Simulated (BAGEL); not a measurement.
# HF/6-31G(d) (density fitting with qzvpp-jkfit, spherical functions) run of SiH2SCl2 (SMILES S[SiH](Cl)Cl)

Aim: the vertical singlet–triplet gap of SiH2SCl2 at HF/6-31G* (density fitting with qzvpp-jkfit, spherical functions), from 2 runs. 

The results are computed with BAGEL 1.2.2.

## Step 1: The molecule

SiH2SCl2 has 6 atoms, charge 0, and is taken as a singlet. As SMILES, `S[SiH](Cl)Cl`. Geometry: relaxed at PBE0-D4/def2-TZVP. This is one conformer, not always the lowest.

Bond lengths: S1–Si2 2.113 Å, Si2–Cl3 2.036 Å, Si2–Cl4 2.042 Å, S1–H5 1.346 Å, Si2–H6 1.474 Å. Angles: S1–Si2–Cl3 105.8°, S1–Si2–Cl4 111.9°, Cl3–Si2–Cl4 110.0°, S1–Si2–H6 113.3°, Cl3–Si2–H6 109.1°, Cl4–Si2–H6 106.7°, Si2–S1–H5 92.9°.

## Step 2: A single-point energy at HF/6-31G(d) (density fitting with qzvpp-jkfit, spherical functions)

Contents of calc.json:

```json
{ "bagel": [

{
  "title": "molecule",
  "basis": "6-31gs.json",
  "df_basis": "qzvpp-jkfit",
  "angstrom": true,
  "geometry": [
    { "atom": "S", "xyz": [      -1.479200,       0.743900,      -0.447400 ] },
    { "atom": "Si", "xyz": [       0.298900,      -0.115500,       0.304700 ] },
    { "atom": "Cl", "xyz": [      -0.078900,      -0.550300,       2.257200 ] },
    { "atom": "Cl", "xyz": [       0.810100,      -1.815900,      -0.703600 ] },
    { "atom": "H", "xyz": [      -0.968900,       0.884900,      -1.684800 ] },
    { "atom": "H", "xyz": [       1.460000,       0.788900,       0.227800 ] }
  ]
},

{ "title": "hf" },

{ "title": "print", "file": "orbitals.molden", "orbitals": true }

]}
```

The basis set 6-31G* is read from a file made from the Basis Set Exchange's data (not shown).

Command:

```bash
BAGEL_NUM_THREADS=1 BAGEL calc.json > calc.out
```

Log:

```text
* using 1 threads per process

  ===============================================================
  ===============================================================

  *** Geometry ***

  { "atom" : "S", "xyz" : [     -2.795283,      1.405767,     -0.845463 ] },
  { "atom" : "Si", "xyz" : [      0.564839,     -0.218263,      0.575800 ] },
  { "atom" : "Cl", "xyz" : [     -0.149099,     -1.039916,      4.265490 ] },
  { "atom" : "Cl", "xyz" : [      1.530867,     -3.431554,     -1.329611 ] },
  { "atom" : "H", "xyz" : [     -1.830956,      1.672219,     -3.183811 ] },
  { "atom" : "H", "xyz" : [      2.759000,      1.490805,      0.430480 ] },

  Number of auxiliary basis functions:      548

  Since a DF basis is specified, we compute 2- and 3-index integrals:
    o Being stored without compression. Storage requirement is 0.025 GB

  Number of basis functions:       76
  Number of electrons      :       66

    * METHOD: MOLECULE                             0.32

  *** RHF ***

  === Nuclear Repulsion ===
   338.9534496214

      * DIIS with orbital gradients will be used.

  === RHF iteration (6-31gs.json) ===
      0      -1606.58810151          0.01034255           0.09
      1      -1606.66204208          0.00487143           0.09
      2      -1606.67736172          0.00097392           0.09
      3      -1606.67831995          0.00017973           0.09
      4      -1606.67835511          0.00004572           0.09
      5      -1606.67835828          0.00001035           0.09
      6      -1606.67835845          0.00000239           0.09
      7      -1606.67835846          0.00000062           0.09
      8      -1606.67835846          0.00000026           0.09
      9      -1606.67835846          0.00000008           0.09
     10      -1606.67835846          0.00000002           0.09
     11      -1606.67835846          0.00000001           0.09
    * SCF iteration converged.

    * Permanent dipole moment:
           (   -0.326415,    -0.532480,     0.531242) a.u.

    * METHOD: HF                                   1.27

    * METHOD: PRINT                                0.01

  ===============================================================
```

Run time: 1.7 s. Hardware: 1 thread of Arm Neoverse V1, shared host; peak memory 0.13 GiB.

## Step 3: The triplet

Contents of calc.json:

```json
{ "bagel": [

{
  "title": "molecule",
  "basis": "6-31gs.json",
  "df_basis": "qzvpp-jkfit",
  "angstrom": true,
  "geometry": [
    { "atom": "S", "xyz": [   -1.479200,    0.743900,   -0.447400 ] },
    { "atom": "Si", "xyz": [    0.298900,   -0.115500,    0.304700 ] },
    { "atom": "Cl", "xyz": [   -0.078900,   -0.550300,    2.257200 ] },
    { "atom": "Cl", "xyz": [    0.810100,   -1.815900,   -0.703600 ] },
    { "atom": "H", "xyz": [   -0.968900,    0.884900,   -1.684800 ] },
    { "atom": "H", "xyz": [    1.460000,    0.788900,    0.227800 ] }
  ]
},
{
  "title": "uhf",
  "charge": 0,
  "nopen": 2
},
{
  "title": "print",
  "file": "orbitals.molden",
  "orbitals": true
}

]}
```

The basis set 6-31G* is read from a file made from the Basis Set Exchange's data (not shown).

Command:

```bash
BAGEL_NUM_THREADS=1 BAGEL calc.json > calc.out
```

Log:

```text
* using 1 threads per process

  ===============================================================
  ===============================================================

  *** Geometry ***

  { "atom" : "S", "xyz" : [     -2.795283,      1.405767,     -0.845463 ] },
  { "atom" : "Si", "xyz" : [      0.564839,     -0.218263,      0.575800 ] },
  { "atom" : "Cl", "xyz" : [     -0.149099,     -1.039916,      4.265490 ] },
  { "atom" : "Cl", "xyz" : [      1.530867,     -3.431554,     -1.329611 ] },
  { "atom" : "H", "xyz" : [     -1.830956,      1.672219,     -3.183811 ] },
  { "atom" : "H", "xyz" : [      2.759000,      1.490805,      0.430480 ] },

  Number of auxiliary basis functions:      548

  Since a DF basis is specified, we compute 2- and 3-index integrals:
    o Being stored without compression. Storage requirement is 0.025 GB

  Number of basis functions:       76
  Number of electrons      :       66

    * METHOD: MOLECULE                             0.32

  *** Open-shell HF ***

  === Nuclear Repulsion ===
   338.9534496214

      * DIIS with orbital gradients will be used.

  === UHF iteration (6-31gs.json) ===
      0      -1606.29374368          0.01946074           0.19
      1      -1606.39893791          0.00925813           0.19
      2      -1606.42511292          0.00398808           0.19
      3      -1606.43362150          0.00149445           0.18
      4      -1606.44107691          0.00094597           0.18
      5      -1606.44378395          0.00074504           0.18
      6      -1606.44823178          0.00056707           0.18
      7      -1606.45028432          0.00046624           0.18
      8      -1606.45212273          0.00043846           0.18
      9      -1606.45316099          0.00039029           0.18
     10      -1606.45366000          0.00042849           0.18
     11      -1606.45462256          0.00037492           0.18
     12      -1606.45671364          0.00038442           0.19
     13      -1606.45755750          0.00035581           0.19
     14      -1606.45800744          0.00040803           0.18
     15      -1606.46054027          0.00020828           0.18
     16      -1606.46097616          0.00018435           0.18
     17      -1606.46139558          0.00029155           0.19
     18      -1606.46132414          0.00019803           0.19
     19      -1606.46144551          0.00009336           0.19
     20      -1606.46145052          0.00001614           0.19
     21      -1606.46145222          0.00000666           0.20
     22      -1606.46145248          0.00000362           0.19
     23      -1606.46145253          0.00000212           0.19
     24      -1606.46145254          0.00000135           0.19
     25      -1606.46145254          0.00000107           0.20
     26      -1606.46145255          0.00000067           0.19
     27      -1606.46145255          0.00000041           0.20
     28      -1606.46145255          0.00000027           0.19
     29      -1606.46145255          0.00000020           0.19
     30      -1606.46145255          0.00000013           0.19
     31      -1606.46145255          0.00000007           0.19
     32      -1606.46145255          0.00000005           0.19
     33      -1606.46145255          0.00000003           0.18
     34      -1606.46145255          0.00000002           0.18
     35      -1606.46145255          0.00000001           0.18
     36      -1606.46145255          0.00000001           0.19
    * SCF iteration converged.

    * S^2 (UHF) is 2.0179

    * Permanent dipole moment:
           (   -0.253911,    -0.396963,    -0.031675) a.u.

    * METHOD: UHF                                  7.16

    * METHOD: PRINT                                0.02

  ===============================================================
```

Wall time 7.8 s (1 thread of Arm Neoverse V1, shared host); peak memory 0.13 GiB.

## Step 4: Summary of results

Level: HF/6-31G* (density fitting with qzvpp-jkfit, spherical functions).

| quantity | value |
| --- | --- |
| singlet: total energy | -1606.67836 Eh |
| singlet: dipole moment | 2.08 D |
| singlet: HOMO energy | -11.09 eV |
| singlet: LUMO energy | 3.31 eV |
| singlet: HOMO–LUMO gap | 14.40 eV |
| triplet: total energy | -1606.46145 Eh |
| triplet: dipole moment | 1.20 D |
| triplet: ⟨S²⟩ | 2.018 |
| vertical energy of the triplet above the singlet | 5.902 eV |

At this shape the triplet lies 5.90 eV (569 kJ/mol) above the singlet.
